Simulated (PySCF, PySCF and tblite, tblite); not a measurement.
# C₄H₈OS₂: a path driven as pyramidal inversion, and NMR exchange, part 3 of 3

PySCF and tblite. Atoms count from 0. The steps go on from the part before.

## 11. Shieldings, start: PBE0/pcSseg-1 in methanol

What the job is given:

```
{"job": {"kind": "nmr", "xc": "PBE0", "basis": "pcSseg-1", "solvent": "methanol", "pop": false}, "charge": 0, "multiplicity": 1}
C      2.584134    -0.271475    -1.721643
C      1.790062     0.070167    -0.722236
S      0.991743    -1.097345     0.325505
C      0.032507     0.039048     1.347085
S     -1.212727     0.998429     0.321690
C     -2.318758    -0.444708     0.037364
O     -1.891032     1.856281     1.288930
H      2.787689    -1.301113    -1.957759
H      3.057920     0.475973    -2.332944
H      1.571913     1.095444    -0.467531
H     -0.493616    -0.538365     2.102733
H      0.687286     0.766984     1.823980
H     -3.101390    -0.131059    -0.645567
H     -2.754964    -0.747960     0.982904
H     -1.735180    -1.244544    -0.404424
```

The program printed:

```text
coarse grid: 13640 points
cycle   1  E = -1027.9594292605  dE =  1.036e+00  |g| = 8.759e-01  |ddm| = 3.701e+00
cycle   2  E = -1027.5205801797  dE =  4.388e-01  |g| = 1.702e+00  |ddm| = 2.651e+00
cycle   3  E = -1028.0984582668  dE = -5.779e-01  |g| = 1.826e-01  |ddm| = 2.134e+00
cycle   4  E = -1028.1051781985  dE = -6.720e-03  |g| = 7.211e-02  |ddm| = 2.114e-01
cycle   5  E = -1028.1064214344  dE = -1.243e-03  |g| = 1.479e-02  |ddm| = 7.337e-02
cycle   6  E = -1028.1064707866  dE = -4.935e-05  |g| = 5.205e-03  |ddm| = 1.884e-02
cycle   7  E = -1028.1064770109  dE = -6.224e-06  |g| = 1.739e-03  |ddm| = 5.075e-03
final grid: 122512 points
cycle   8  E = -1028.1641497356  dE = -1.755e-05  |g| = 1.240e-02  |ddm| = 3.118e-02
cycle   9  E = -1028.1641076536  dE =  4.208e-05  |g| = 1.873e-02  |ddm| = 2.694e-02
cycle  10  E = -1028.1641835897  dE = -7.594e-05  |g| = 2.696e-03  |ddm| = 1.739e-02
cycle  11  E = -1028.1641850147  dE = -1.425e-06  |g| = 1.285e-04  |ddm| = 2.315e-03
cycle  12  E = -1028.1641850183  dE = -3.525e-09  |g| = 7.107e-05  |ddm| = 2.288e-04
cycle  13  E = -1028.1641850193  dE = -1.074e-09  |g| = 2.888e-05  |ddm| = 8.603e-05
cycle  14  E = -1028.1641850195  dE = -2.012e-10  |g| = 6.559e-06  |ddm| = 2.644e-05
converged SCF energy = -1028.1641850195

GIAO shielding tensors (ppm)
atom      isotropic    diamagn.    paramagn.     s11        s22        s33       span
  0 C       68.961     251.843    -182.881    -43.655     82.349    168.190    211.846
  1 C       42.780     261.525    -218.745    -63.434     59.996    131.778    195.211
  2 S      470.848    1057.588    -586.741    308.605    436.002    667.937    359.332
  3 C      123.455     257.273    -133.818     93.087    120.572    156.706     63.620
  4 S      165.088    1052.967    -887.878    -22.078     74.402    442.940    465.018
  5 C      144.247     254.204    -109.957    110.315    134.045    188.381     78.065
  6 O      280.859     396.138    -115.278     92.076    295.354    455.148    363.071
  7 H       26.203      29.978      -3.775     22.729     24.698     31.182      8.453
  8 H       25.978      28.445      -2.467     22.243     24.940     30.751      8.508
  9 H       25.335      32.265      -6.929     22.203     23.862     29.941      7.739
 10 H       28.017      31.708      -3.691     24.675     26.884     32.492      7.816
 11 H       27.469      31.383      -3.915     22.871     27.424     32.111      9.240
 12 H       28.698      28.883      -0.185     25.362     26.640     34.091      8.728
 13 H       29.446      29.869      -0.423     26.107     27.732     34.501      8.394
 14 H       28.574      31.155      -2.581     23.165     29.696     32.861      9.697
```

Wall time 21 s (1 thread of Arm Neoverse V2, shared host); peak memory 0.88 GiB.

In short: HOMO -6.41 eV, LUMO -0.12 eV; dipole 3.10 D.

## 12. Single-point energy, saddle of leg 1: PBE0/pcSseg-1 in methanol

What the job is given:

```
{"job": {"kind": "sp", "xc": "PBE0", "basis": "pcSseg-1", "solvent": "methanol", "pop": false}, "charge": 0, "multiplicity": 1}
C      1.938493     0.128328    -1.689370
C      1.838494     0.350168    -0.391984
S      1.280558    -0.889423     0.732541
C      1.047917    -0.023918     2.141671
S     -1.173167    -0.026218     0.360000
C     -2.811557    -0.566540    -0.292342
O     -0.838650     1.193220    -0.411943
H      1.688866    -0.824960    -2.122784
H      2.264493     0.901426    -2.362634
H      2.059550     1.297328     0.071910
H      0.867485    -0.576300     3.039440
H      1.183224     1.036992     2.165315
H     -2.725131    -0.721989    -1.362806
H     -3.542951     0.209667    -0.090312
H     -3.077623    -1.487782     0.213299
```

The program printed:

```text
coarse grid: 13640 points
cycle   1  E = -1027.8624955132  dE =  9.929e-01  |g| = 8.691e-01  |ddm| = 3.766e+00
cycle   2  E = -1026.7556748552  dE =  1.107e+00  |g| = 2.180e+00  |ddm| = 2.828e+00
cycle   3  E = -1027.9709718024  dE = -1.215e+00  |g| = 4.028e-01  |ddm| = 2.542e+00
cycle   4  E = -1027.9994108448  dE = -2.844e-02  |g| = 2.602e-01  |ddm| = 7.392e-01
cycle   5  E = -1028.0162784123  dE = -1.687e-02  |g| = 9.247e-02  |ddm| = 3.895e-01
cycle   6  E = -1028.0187680033  dE = -2.490e-03  |g| = 2.630e-02  |ddm| = 1.461e-01
cycle   7  E = -1028.0189537685  dE = -1.858e-04  |g| = 9.346e-03  |ddm| = 3.035e-02
cycle   8  E = -1028.0189708786  dE = -1.711e-05  |g| = 4.253e-03  |ddm| = 8.100e-03
cycle   9  E = -1028.0189750099  dE = -4.131e-06  |g| = 1.702e-03  |ddm| = 3.219e-03
final grid: 122512 points
cycle  10  E = -1028.0769370480  dE =  2.295e-05  |g| = 1.773e-02  |ddm| = 3.431e-02
cycle  11  E = -1028.0764305163  dE =  5.065e-04  |g| = 4.670e-02  |ddm| = 7.256e-02
cycle  12  E = -1028.0770123720  dE = -5.819e-04  |g| = 5.201e-03  |ddm| = 5.732e-02
cycle  13  E = -1028.0770197844  dE = -7.412e-06  |g| = 3.129e-04  |ddm| = 5.969e-03
cycle  14  E = -1028.0770198035  dE = -1.912e-08  |g| = 2.041e-04  |ddm| = 5.807e-04
cycle  15  E = -1028.0770198115  dE = -8.001e-09  |g| = 9.245e-05  |ddm| = 2.539e-04
cycle  16  E = -1028.0770198137  dE = -2.211e-09  |g| = 3.390e-05  |ddm| = 8.953e-05
cycle  17  E = -1028.0770198139  dE = -2.269e-10  |g| = 1.314e-05  |ddm| = 2.624e-05
converged SCF energy = -1028.0770198139
```

It took 13 s on 1 thread of Arm Neoverse V2, shared host; peak memory 0.66 GiB.

In short: HOMO -5.25 eV, LUMO -2.45 eV; dipole 2.97 D.

## 13. Shieldings, end: PBE0/pcSseg-1 in methanol

What the job is given:

```
{"job": {"kind": "nmr", "xc": "PBE0", "basis": "pcSseg-1", "solvent": "methanol", "pop": false}, "charge": 0, "multiplicity": 1}
C      0.770496     0.226426    -1.333623
C      1.545072     0.240303    -0.083318
S      0.900491    -0.636686     1.186753
C      1.609120    -0.147676     2.586753
S     -1.505214     0.826367    -0.118434
C     -2.477565    -0.558034    -0.792865
O     -0.409200     1.079075    -1.295901
H      0.440308    -0.790088    -1.578935
H      1.343079     0.635556    -2.167959
H      2.169278     1.086887     0.147193
H      1.398252    -0.717457     3.466686
H      2.224796     0.727152     2.635274
H     -2.780893    -0.318192    -1.806761
H     -3.345412    -0.654041    -0.150337
H     -1.893503    -1.473543    -0.766369
```

The program printed:

```text
coarse grid: 13640 points
cycle   1  E = -1027.9904012544  dE =  9.712e-01  |g| = 5.609e-01  |ddm| = 3.682e+00
cycle   2  E = -1027.9168263494  dE =  7.357e-02  |g| = 8.329e-01  |ddm| = 9.977e-01
cycle   3  E = -1028.0500685753  dE = -1.332e-01  |g| = 1.187e-01  |ddm| = 6.685e-01
cycle   4  E = -1028.0522662265  dE = -2.198e-03  |g| = 5.824e-02  |ddm| = 1.332e-01
cycle   5  E = -1028.0530490284  dE = -7.828e-04  |g| = 2.287e-02  |ddm| = 7.132e-02
cycle   6  E = -1028.0531815051  dE = -1.325e-04  |g| = 7.574e-03  |ddm| = 2.693e-02
cycle   7  E = -1028.0531961662  dE = -1.466e-05  |g| = 1.142e-03  |ddm| = 7.798e-03
cycle   8  E = -1028.0531964322  dE = -2.660e-07  |g| = 3.673e-04  |ddm| = 1.429e-03
final grid: 122512 points
cycle   9  E = -1028.1112653047  dE = -2.009e-05  |g| = 1.270e-02  |ddm| = 2.714e-02
cycle  10  E = -1028.1112215607  dE =  4.374e-05  |g| = 1.923e-02  |ddm| = 2.321e-02
cycle  11  E = -1028.1112995881  dE = -7.803e-05  |g| = 2.040e-03  |ddm| = 1.454e-02
cycle  12  E = -1028.1113004382  dE = -8.501e-07  |g| = 3.830e-04  |ddm| = 1.829e-03
cycle  13  E = -1028.1113004605  dE = -2.235e-08  |g| = 2.564e-04  |ddm| = 5.879e-04
cycle  14  E = -1028.1113004783  dE = -1.781e-08  |g| = 5.955e-05  |ddm| = 2.816e-04
cycle  15  E = -1028.1113004792  dE = -8.802e-10  |g| = 1.709e-05  |ddm| = 6.739e-05
converged SCF energy = -1028.1113004792

GIAO shielding tensors (ppm)
atom      isotropic    diamagn.    paramagn.     s11        s22        s33       span
  0 C      116.941     246.030    -129.089     72.122    112.688    166.013     93.891
  1 C       85.962     259.776    -173.814     24.432     93.177    140.277    115.845
  2 S        7.614    1056.429   -1048.815   -282.544   -201.293    506.681    789.225
  3 C       86.329     257.844    -171.515     -9.599    111.546    157.042    166.641
  4 S      238.771    1056.088    -817.317      2.270     43.165    670.878    668.608
  5 C      162.027     252.012     -89.985    128.602    170.199    187.281     58.678
  6 O      270.680     397.594    -126.914    200.525    267.339    344.177    143.652
  7 H       28.130      30.627      -2.496     22.223     27.889     34.279     12.057
  8 H       26.738      29.037      -2.299     20.713     26.327     33.174     12.461
  9 H       26.438      32.987      -6.549     22.458     27.285     29.572      7.115
 10 H       26.625      29.827      -3.202     22.929     24.866     32.080      9.151
 11 H       25.751      30.961      -5.210     22.434     23.566     31.254      8.820
 12 H       29.219      28.707       0.512     24.476     26.904     36.277     11.801
 13 H       30.045      28.777       1.269     25.751     26.359     38.025     12.274
 14 H       28.620      30.853      -2.233     22.996     28.674     34.191     11.196
```

Run time: 22 s. Hardware: 1 thread of Arm Neoverse V2, shared host; peak memory 0.89 GiB.

Key values: HOMO -5.62 eV, LUMO -1.68 eV; dipole 2.25 D.

## 14. Second level: PBE0/pcSseg-1 + D3(BJ), IEF-PCM methanol

What the job is given:

```
{"job": {"smiles": "C=CSCS(C)=O", "charge": 0, "mult": 1, "motion": "inversion", "what": "sulfoxide", "atoms": [4], "drives": [{"terms": [["t", [6, 3, 5, 4], 0.3333333333333333], ["t", [3, 5, 6, 4], 0.3333333333333333], ["t", [5, 6, 3, 4], 0.3333333333333333]], "neg": true, "n": 8}], "study": "path", "level": {"kind": "nmr", "xc": "PBE0", "basis": "pcSseg-1", "solvent": "methanol", "wide": true}, "fields": [100, 360, 800], "first": 0, "seed": 653, "kind": "pathvar"}, "charge": 0, "multiplicity": 1}
C      2.584134    -0.271475    -1.721643
C      1.790062     0.070167    -0.722236
S      0.991743    -1.097345     0.325505
C      0.032507     0.039048     1.347085
S     -1.212727     0.998429     0.321690
C     -2.318758    -0.444708     0.037364
O     -1.891032     1.856281     1.288930
H      2.787689    -1.301113    -1.957759
H      3.057920     0.475973    -2.332944
H      1.571913     1.095444    -0.467531
H     -0.493616    -0.538365     2.102733
H      0.687286     0.766984     1.823980
H     -3.101390    -0.131059    -0.645567
H     -2.754964    -0.747960     0.982904
H     -1.735180    -1.244544    -0.404424
```

The program printed:

```text
stationary points (kcal/mol above the start)
  n  kind          group   xTB      DFT    lowest mode
  0  minimum      C1       0.00     0.00      36.2
  1  saddle       C1      46.05    54.80    -144.2
  2  minimum      C1      29.27    33.42      37.0

GFN2-xTB energies: T/K, barrier G, reaction G (kcal/mol), k forward, k back (1/s)
 150.00    43.45    28.48   1.54e-51   4.82e-10
 200.00    43.38    28.48   1.64e-35   0.000216
 250.00    43.29    28.47   7.45e-26      0.575
 298.15    43.19    28.46   1.36e-19       98.7
 350.00    43.07    28.44   9.32e-15   5.34e+03
 400.00    42.95    28.42   2.86e-11    9.6e+04
 500.00    42.70    28.37   2.27e-06   5.68e+06

PBE0/pcSseg-1 + D3(BJ), IEF-PCM cyclohexane energies: T/K, barrier G, reaction G (kcal/mol), k forward, k back (1/s)
 150.00    51.99    30.73   5.68e-64   3.35e-19
 200.00    51.92    30.73   7.77e-45   2.92e-11
 250.00    51.83    30.72   2.58e-33   1.84e-06
 298.15    51.72    30.71   7.58e-26    0.00244
 350.00    51.60    30.69   4.38e-20      0.635
 400.00    51.48    30.67   6.22e-16       35.4
 500.00    51.23    30.61   4.23e-10   1.02e+04

PBE0/pcSseg-1 + D3(BJ), IEF-PCM methanol energies: T/K, barrier G, reaction G (kcal/mol), k forward, k back (1/s)
 150.00    52.20    32.64   2.73e-64    9.8e-17
 200.00    52.13    32.64   4.48e-45   2.06e-09
 250.00    52.04    32.63   1.66e-33   5.56e-05
 298.15    51.94    32.62   5.24e-26     0.0424
 350.00    51.82    32.60    3.2e-20       7.24
 400.00    51.70    32.58   4.72e-16        297
 500.00    51.45    32.53   3.39e-10   5.58e+04
```

It took 2.6 min on 1 thread of Arm Neoverse V2, shared host; peak memory 1 GiB. This counts the runs that the step sums up.

Barriers by level (kcal/mol; entropies in cal/(mol K)). Zero-point and thermal terms come from xTB in every row. ΔG‡ leaves symmetry out; the rate counts one path; effective ΔG‡, where given, is the barrier that would give that rate by Eyring's equation alone:

```csv
level,ΔE‡,with zero-point,ΔH‡,ΔS‡,ΔG‡ (298 K),ΔE of reaction,k at 298 K (1/s),effective ΔG‡
GFN2-xTB,46.04,43.51,43.90,2.4,43.19,29.27,1.4e-19,43.19
"PBE0/pcSseg-1 + D3(BJ), IEF-PCM cyclohexane",54.58,52.05,52.44,2.4,51.72,31.51,7.6e-26,51.72
"PBE0/pcSseg-1 + D3(BJ), IEF-PCM methanol",54.80,52.27,52.65,2.4,51.94,33.43,5.2e-26,51.94
```

## 15. Summary of results

What follows sums up all 3 parts.

| quantity | value |
| --- | --- |
| barrier (PBE0/pcSseg-1 + D3(BJ), IEF-PCM cyclohexane) | ΔE‡ 54.6, ΔG‡(298 K) 51.7 kcal/mol |
| barrier (GFN2-xTB) | ΔE‡ 46.0 kcal/mol |
| rate at 298 K | 7.6e-26 s⁻¹ |
| end of the path | 31.5 kcal/mol from the start |
| stages that failed or stayed incomplete | 1 |

What this shows: DFT puts the top 54.6 kcal/mol above the start (xTB: 46.0); the rate from the DFT barrier is 7.6e-26 s⁻¹ at 298 K. An error of 1.4 kcal/mol changes that rate tenfold. It was not proven that each saddle links the two ends. Bonds changed along the way. PBE0/pcSseg-1 + D3(BJ), IEF-PCM methanol moves the barrier from 54.6 to 54.8 kcal/mol.
